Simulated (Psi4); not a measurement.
# CH3BClFO (methoxychlorofluoroborane): MP2/cc-pVDZ

What is the vertical singlet–triplet gap of CH3BClFO (methoxychlorofluoroborane) at MP2/cc-pVDZ? Input form: an ASE script.

Program for the calculation: Psi4 1.11.

2 further runs of the same task are left out: 2 set aside as unsound or not needed. Runs told in other sessions of the task aren't counted.

## (1) The molecule

CH3BClFO: 8 atoms, total charge 0, spin state singlet. As SMILES, `COB(F)Cl`. The shape is that of a PBE0-D4/def2-TZVP optimisation. This is one conformer, not always the lowest.

Bond lengths: C1–O2 1.414 Å, O2–B3 1.333 Å, B3–F4 1.320 Å, B3–Cl5 1.765 Å, C1–H6 1.091 Å, C1–H7 1.090 Å, C1–H8 1.091 Å. Angles: C1–O2–B3 126.0°, O2–B3–F4 118.3°, O2–B3–Cl5 124.1°, F4–B3–Cl5 117.7°, O2–C1–H6 108.6°, O2–C1–H7 108.2°, O2–C1–H8 111.7°, H6–C1–H7 109.1°, H6–C1–H8 109.5°, H7–C1–H8 109.7°.

## (2) The energy at MP2/cc-pVDZ

ch3bclfo.xyz reads:

```xyz
8
CH3BClFO
C      0.662000    -0.415400     0.804600
O     -0.122300    -0.654500    -0.347500
B     -0.782400     0.264900    -1.051400
F     -1.466600    -0.129900    -2.108800
Cl    -0.801800     1.985600    -0.658500
H      1.700600    -0.658800     0.576000
H      0.308900    -1.072800     1.599700
H      0.593700     0.623700     1.130000
```

run_ase.py reads:

```python
import numpy as np
from ase.calculators.psi4 import Psi4
from ase.io import read

mol = read('ch3bclfo.xyz')
calc = Psi4(atoms=mol, method='mp2', basis='cc-pVDZ', memory='2200MB', num_threads=1, charge=0, multiplicity=1, label='calc', reference='rhf')
calc.psi4.set_options({'puream': True, 'e_convergence': 1e-09, 'd_convergence': 1e-08, 'scf_type': 'pk', 'num_frozen_docc': 9, 'mp2_type': 'conv'})
mol.calc = calc

print(f'energy: {mol.get_potential_energy():.6f} eV')
```

Run with:

```bash
$ python run_ase.py
```

calc.dat:

```text
=> Loading Basis Set <=

    Name: CC-PVDZ
    Role: ORBITAL
    Keyword: BASIS

         ---------------------------------------------------------
                                   SCF
                              RHF Reference
                        1 Threads,   2098 MiB Core
         ---------------------------------------------------------

  ==> Geometry <==

    Molecular point group: c1
    Full point group: C1

    Geometry (in Angstrom), charge = 0, multiplicity = 1:

       Center              X                  Y                   Z               Mass
    ------------   -----------------  -----------------  -----------------  -----------------
         C            1.244357426826    -0.970768639925     1.505027165308    12.000000000000
         O            0.460057426826    -1.209868639925     0.352927165308    15.994914619570
         B           -0.200042573174    -0.290468639925    -0.350972834692    11.009305360000
         F           -0.884242573174    -0.685268639925    -1.408372834692    18.998403162730
         CL          -0.219442573174     1.430231360075     0.041927165308    34.968852682000
         H            2.282957426826    -1.214168639925     1.276427165308     1.007825032230
         H            0.891257426826    -1.628168639925     2.300127165308     1.007825032230
         H            1.176057426826     0.068331360075     1.830427165308     1.007825032230

  Running in c1 symmetry.

  Rotational constants: A =      0.16634  B =      0.11584  C =      0.06918 [cm^-1]
  Rotational constants: A =   4986.65880  B =   3472.73375  C =   2073.83589 [MHz]
  Nuclear repulsion =  212.301069255723689

  Charge       = 0
  Multiplicity = 1
  Electrons    = 48
  Nalpha       = 24
  Nbeta        = 24

  ==> Algorithm <==

  SCF Algorithm Type is PK.
  DIIS enabled.
  MOM disabled.
  Fractional occupation disabled.
  Guess Type is SAD.
  Energy threshold   = 1.00e-09
  Density threshold  = 1.00e-08
  Integral threshold = 1.00e-12

  ==> Primary Basis <==

  Basis Set: CC-PVDZ
    Blend: CC-PVDZ
    Number of shells: 41
    Number of basis functions: 89
    Number of Cartesian functions: 94
    Spherical Harmonics?: true
    Max angular momentum: 2

  ==> Integral Setup <==

  Using in-core PK algorithm.
   Calculation information:
      Number of atoms:                   8
      Number of AO shells:              41
      Number of primitives:            153
      Number of atomic orbitals:        94
      Number of basis functions:        89

      Integral cutoff                 1.00e-12
      Number of threads:                 1

  Performing in-core PK
  Using 16044030 doubles for integral storage.
  We computed 349740 shell quartets total.
  Whereas there are 371091 unique shell quartets.

  ==> DiskJK: Disk-Based J/K Matrices <==

    J tasked:                  Yes
    K tasked:                  Yes
    wK tasked:                  No
    Memory [MiB]:             1573
    Schwarz Cutoff:          1E-12

  Minimum eigenvalue in the overlap matrix is 1.2435106685E-02.
  Reciprocal condition number of the overlap matrix is 2.4567723176E-03.
    Using symmetric orthogonalization.

  ==> Pre-Iterations <==

  SCF Guess: Superposition of Atomic Densities via on-the-fly atomic UHF (no occupation information).

   -------------------------
    Irrep   Nso     Nmo
   -------------------------
     A         89      89
   -------------------------
    Total      89      89
   -------------------------

  ==> Iterations <==

                        Total Energy        Delta E     RMS |[F,P]|

   @RHF iter SAD:  -697.42320514257506   -6.97423e+02   0.00000e+00
   @RHF iter   1:  -698.18719755108157   -7.63992e-01   4.77886e-03 DIIS/ADIIS
   @RHF iter   2:  -698.24881706816006   -6.16195e-02   2.70186e-03 DIIS/ADIIS
   @RHF iter   3:  -698.26883155059249   -2.00145e-02   4.07847e-04 DIIS/ADIIS
   @RHF iter   4:  -698.26980280932514   -9.71259e-04   1.00208e-04 DIIS/ADIIS
   @RHF iter   5:  -698.26986284731902   -6.00380e-05   3.33699e-05 DIIS
   @RHF iter   6:  -698.26986942709368   -6.57977e-06   1.02422e-05 DIIS
   @RHF iter   7:  -698.26987020417835   -7.77085e-07   3.04670e-06 DIIS
   @RHF iter   8:  -698.26987027856183   -7.43835e-08   8.31380e-07 DIIS
   @RHF iter   9:  -698.26987028599285   -7.43103e-09   1.80840e-07 DIIS
   @RHF iter  10:  -698.26987028629776   -3.04908e-10   4.68280e-08 DIIS
   @RHF iter  11:  -698.26987028631754   -1.97815e-11   1.04951e-08 DIIS
   @RHF iter  12:  -698.26987028631868   -1.13687e-12   2.29786e-09 DIIS
  Energy and wave function converged.

  ==> Post-Iterations <==

    Orbital Energies [Eh]
    ---------------------

    Doubly Occupied:

       1A   -104.836039     2A    -26.311305     3A    -20.597514
       4A    -11.306795     5A    -10.564848     6A     -8.032076
       7A     -8.029633     8A     -8.029402     9A     -7.745102
      10A     -1.628924    11A     -1.414149    12A     -1.118618
      13A     -0.974217    14A     -0.788414    15A     -0.735925
      16A     -0.703210    17A     -0.695734    18A     -0.649074
      19A     -0.630796    20A     -0.578669    21A     -0.511259
      22A     -0.507970    23A     -0.473857    24A     -0.472599

    Virtual:

      25A      0.174483    26A      0.185133    27A      0.241474
      28A      0.250915    29A      0.254618    30A      0.308245
      31A      0.333487    32A      0.354572    33A      0.426788
      34A      0.458781    35A      0.575383    36A      0.614159
      37A      0.624523    38A      0.644789    39A      0.693788
      40A      0.738569    41A      0.817562    42A      0.829921
      43A      0.840357    44A      0.840476    45A      0.848288
      46A      0.885985    47A      0.926377    48A      0.959030
      49A      1.014000    50A      1.054675    51A      1.089206
      52A      1.134421    53A      1.147251    54A      1.201064
      55A      1.287104    56A      1.320453    57A      1.410854
      58A      1.476719    59A      1.491647    60A      1.539803
      61A      1.562081    62A      1.608177    63A      1.649426
      64A      1.681599    65A      1.789278    66A      1.813450
      67A      1.854494    68A      1.890960    69A      1.917490
      70A      2.001606    71A      2.080197    72A      2.149296
      73A      2.315081    74A      2.356336    75A      2.386336
      76A      2.567700    77A      2.718186    78A      2.744533
      79A      2.771516    80A      3.161717    81A      3.280891
      82A      3.342153    83A      3.555924    84A      3.683284
      85A      3.999704    86A      4.019823    87A      4.157894
      88A      4.359930    89A      4.497207

    Final Occupation by Irrep:
              A
    DOCC [    24 ]
    NA   [    24 ]
    NB   [    24 ]

  @RHF Final Energy:  -698.26987028631868

   => Energetics <=

    Nuclear Repulsion Energy =            212.3010692557236894
    One-Electron Energy =               -1386.4696196174043052
    Two-Electron Energy =                 475.8986800753619946
    Total Energy =                       -698.2698702863186782

Computation Completed

Properties will be evaluated at   0.000000,   0.000000,   0.000000 [a0]

Properties computed using the SCF density matrix

 Multipole Moments:

 ------------------------------------------------------------------------------------
     Multipole            Electronic (a.u.)      Nuclear  (a.u.)        Total (a.u.)
 ------------------------------------------------------------------------------------

 L = 1.  Multiply by 2.5417464519 to convert [e a0] to [Debye]
 Dipole X            :         -4.6892748            5.3062687            0.6169940
 Dipole Y            :          2.8950850           -2.9921824           -0.0970974
 Dipole Z            :         -5.8562162            6.6954961            0.8392799
 Magnitude           :                                                    1.0461836

 ------------------------------------------------------------------------------------

	total time  =          8 seconds =       0.13 minutes
 MINTS: Wrapper to libmints.

   Calculation information:
      Number of threads:                 1
      Number of atoms:                   8
      Number of AO shells:              41
      Number of SO shells:              41
      Number of primitives:            153
      Number of atomic orbitals:        94
      Number of basis functions:        89

      Number of irreps:                  1
      Integral cutoff                 1.00e-12
      Number of functions per irrep: [  89 ]

 OEINTS: Overlap, kinetic, potential, dipole, and quadrupole integrals
         stored in file 35.

      Computing two-electron integrals...done
      Computed 7405202 non-zero two-electron integrals.
        Stored in file 33.

  Module OCC Options:
  ----------------------------------------------------------------------------
  ACTIVE                        => (empty)
  BASIS_RELATIVISTIC            => (empty)
  BENCH                         => (empty)
  CACHELEVEL                    => (empty)
  CCL_ENERGY                    => (empty)
  CC_MAXITER                    => (empty)
  CC_TYPE                       => (empty)
  CEPA_OS_SCALE                 => (empty)
  CEPA_SOS_SCALE                => (empty)
  CEPA_SS_SCALE                 => (empty)
  CEPA_TYPE                     => (empty)
  CI_TYPE                       => (empty)
  CUBEPROP_BASIS_FUNCTIONS      => (empty)
  CUBEPROP_FILEPATH             => (empty)
  CUBEPROP_ISOCONTOUR_THRESHOLD => (empty)
  CUBEPROP_ORBITALS             => (empty)
  CUBEPROP_TASKS                => (empty)
  CUBIC_BASIS_TOLERANCE         => (empty)
  CUBIC_BLOCK_MAX_POINTS        => (empty)
  CUBIC_GRID_OVERAGE            => (empty)
  CUBIC_GRID_SPACING            => (empty)
  CUTOFF                        => (empty)
  DDX                           => (empty)
  DEBUG                         => (empty)
  DERTYPE                       => (empty)
  DF_BASIS_CC                   => (empty)
  DIE_IF_NOT_CONVERGED          => (empty)
  DIIS_MAX_VECS                 => (empty)
  DIIS_MIN_VECS                 => (empty)
  DKH_ORDER                     => (empty)
  DOCC                          => (empty)
  DO_DIIS                       => (empty)
  DO_LEVEL_SHIFT                => (empty)
  DO_SCS                        => (empty)
  DO_SOS                        => (empty)
  E3_SCALE                      => (empty)
  EA_POLES                      => (empty)
  EKT_EA                        => (empty)
  EKT_IP                        => (empty)
  EP_EA_POLES                   => (empty)
  EP_IP_POLES                   => (empty)
  EP_MAXITER                    => (empty)
  EXTERNAL_POTENTIAL_SYMMETRY   => (empty)
  E_CONVERGENCE                 => 1e-09           !
  FREEZE_CORE                   => (empty)
  FREEZE_CORE_POLICY            => (empty)
  FROZEN_DOCC                   => (empty)
  FROZEN_UOCC                   => (empty)
  INTEGRAL_PACKAGE              => (empty)
  IP_POLES                      => (empty)
  LEVEL_SHIFT                   => (empty)
  LITERAL_CFOUR                 => (empty)
  LS_THC_BASIS_TOLERANCE        => (empty)
  LS_THC_DF                     => (empty)
  LS_THC_PRUNING_SCHEME         => (empty)
  LS_THC_RADIAL_POINTS          => (empty)
  LS_THC_SPHERICAL_POINTS       => (empty)
  LS_THC_S_EPSILON              => (empty)
  LS_THC_WEIGHTS_TOLERANCE      => (empty)
  MAT_NUM_COLUMN_PRINT          => (empty)
  MAX_MOGRAD_CONVERGENCE        => (empty)
  MAX_RADIAL_MOMENT             => (empty)
  MBIS_D_CONVERGENCE            => (empty)
  MBIS_MAXITER                  => (empty)
  MBIS_PRUNING_SCHEME           => (empty)
  MBIS_RADIAL_POINTS            => (empty)
  MBIS_SPHERICAL_POINTS         => (empty)
  MOGRAD_DAMPING                => (empty)
  MOLDEN_WITH_VIRTUAL           => (empty)
  MO_MAXITER                    => (empty)
  MO_READ                       => (empty)
  MO_STEP_MAX                   => (empty)
  MO_WRITE                      => (empty)
  MP2_OS_SCALE                  => (empty)
  MP2_SOS_SCALE                 => (empty)
  MP2_SOS_SCALE2                => (empty)
  MP2_SS_SCALE                  => (empty)
  MP2_TYPE                      => CONV            !
  MP_TYPE                       => (empty)
  NAT_ORBS                      => (empty)
  NUM_FROZEN_DOCC               => 9               !
  NUM_FROZEN_UOCC               => (empty)
  NUM_GPUS                      => (empty)
  OCC_ORBS_PRINT                => (empty)
  OEPROP                        => (empty)
  OPT_METHOD                    => (empty)
  ORBITAL_OPTIMIZER_PACKAGE     => (empty)
  ORB_OPT                       => FALSE           !
  ORB_RESP_SOLVER               => (empty)
  ORTH_TYPE                     => (empty)
  OS_SCALE                      => (empty)
  PARENT_SYMMETRY               => (empty)
  PCG_BETA_TYPE                 => (empty)
  PCG_CONVERGENCE               => (empty)
  PCG_MAXITER                   => (empty)
  PCM                           => (empty)
  PE                            => (empty)
  PRINT                         => (empty)
  PRINT_NOONS                   => (empty)
  PROPERTIES                    => (empty)
  PROPERTIES_ORIGIN             => (empty)
  PUREAM                        => TRUE            !
  QC_MODULE                     => (empty)
  RAS1                          => (empty)
  RAS2                          => (empty)
  RAS3                          => (empty)
  RAS4                          => (empty)
  RELATIVISTIC                  => (empty)
  RELAXED                       => (empty)
  REMP_A                        => (empty)
  RESTRICTED_DOCC               => (empty)
  RESTRICTED_UOCC               => (empty)
  RMS_MOGRAD_CONVERGENCE        => (empty)
  R_CONVERGENCE                 => (empty)
  SCF_TYPE                      => PK              !
  SCREENING                     => (empty)
  SCS_TYPE                      => (empty)
  SOCC                          => (empty)
  SOS_TYPE                      => (empty)
  SPIN_SCALE_TYPE               => NONE            !
  SS_SCALE                      => (empty)
  SYMMETRIZE                    => (empty)
  TPDM_ABCD_TYPE                => (empty)
  WFN                           => (empty)
  WFN_TYPE                      => OMP2            !
  WRITER_FILE_LABEL             => (empty)
  ZORA_BASIS_TOLERANCE          => (empty)
  ZORA_NR_DEBUG                 => (empty)
  ZORA_PRUNING_SCHEME           => (empty)
  ZORA_RADIAL_POINTS            => (empty)
  ZORA_SPHERICAL_POINTS         => (empty)

 ==============================================================================
 ==============================================================================
 ==============================================================================

                             MP2

 ==============================================================================
 ==============================================================================
 ==============================================================================

	MO spaces per irreps...

	IRREP   FC    OCC   VIR  FV
	==============================
	   A     9    15    65    0
	==============================

	Memory is   2200 MB
	Cost of iabc is     48 MB
	Cost of abcd is    136 MB
	Switching to the incore algorithm for iabc..
	Switching to the incore algorithm for abcd..

	Computing MP2 energy using SCF MOs (Canonical MP2)...
	==============================================================================
	Nuclear Repulsion Energy (a.u.)    :   212.30106925572369
	SCF Energy (a.u.)                  :  -698.26987028631868
	REF Energy (a.u.)                  :  -698.26987028631868
	Alpha-Alpha Contribution (a.u.)    :    -0.09557960418567
	Alpha-Beta Contribution (a.u.)     :    -0.53383114866792
	Beta-Beta Contribution (a.u.)      :    -0.09557960418567
	Scaled_SS Correlation Energy (a.u.):    -0.06371973612378
	Scaled_OS Correlation Energy (a.u.):    -0.64059737840150
	SCS-MP2 Total Energy (a.u.)        :  -698.97418740084402
	SOS-MP2 Total Energy (a.u.)        :  -698.91046766472016
	SCSN-MP2 Total Energy (a.u.)       :  -698.60631049305232
	SCS-MP2-VDW Total Energy (a.u.)    :  -699.04875376079917
	SOS-PI-MP2 Total Energy (a.u.)     :  -699.01723389445374
	MP2 Correlation Energy (a.u.)      :    -0.72499035703925
	MP2 Total Energy (a.u.)            :  -698.99486064335792
	==============================================================================

	total time  =          2 seconds =       0.03 minutes
```

Standard output:

```text
energy: -19020.618982 eV
```

It took 17 s on 1 thread of Intel Xeon Platinum 8259CL at 2.50GHz (Skylake/Cascade Lake), shared host; peak memory 0.45 GiB.

(Continued in part 2 of 2.)
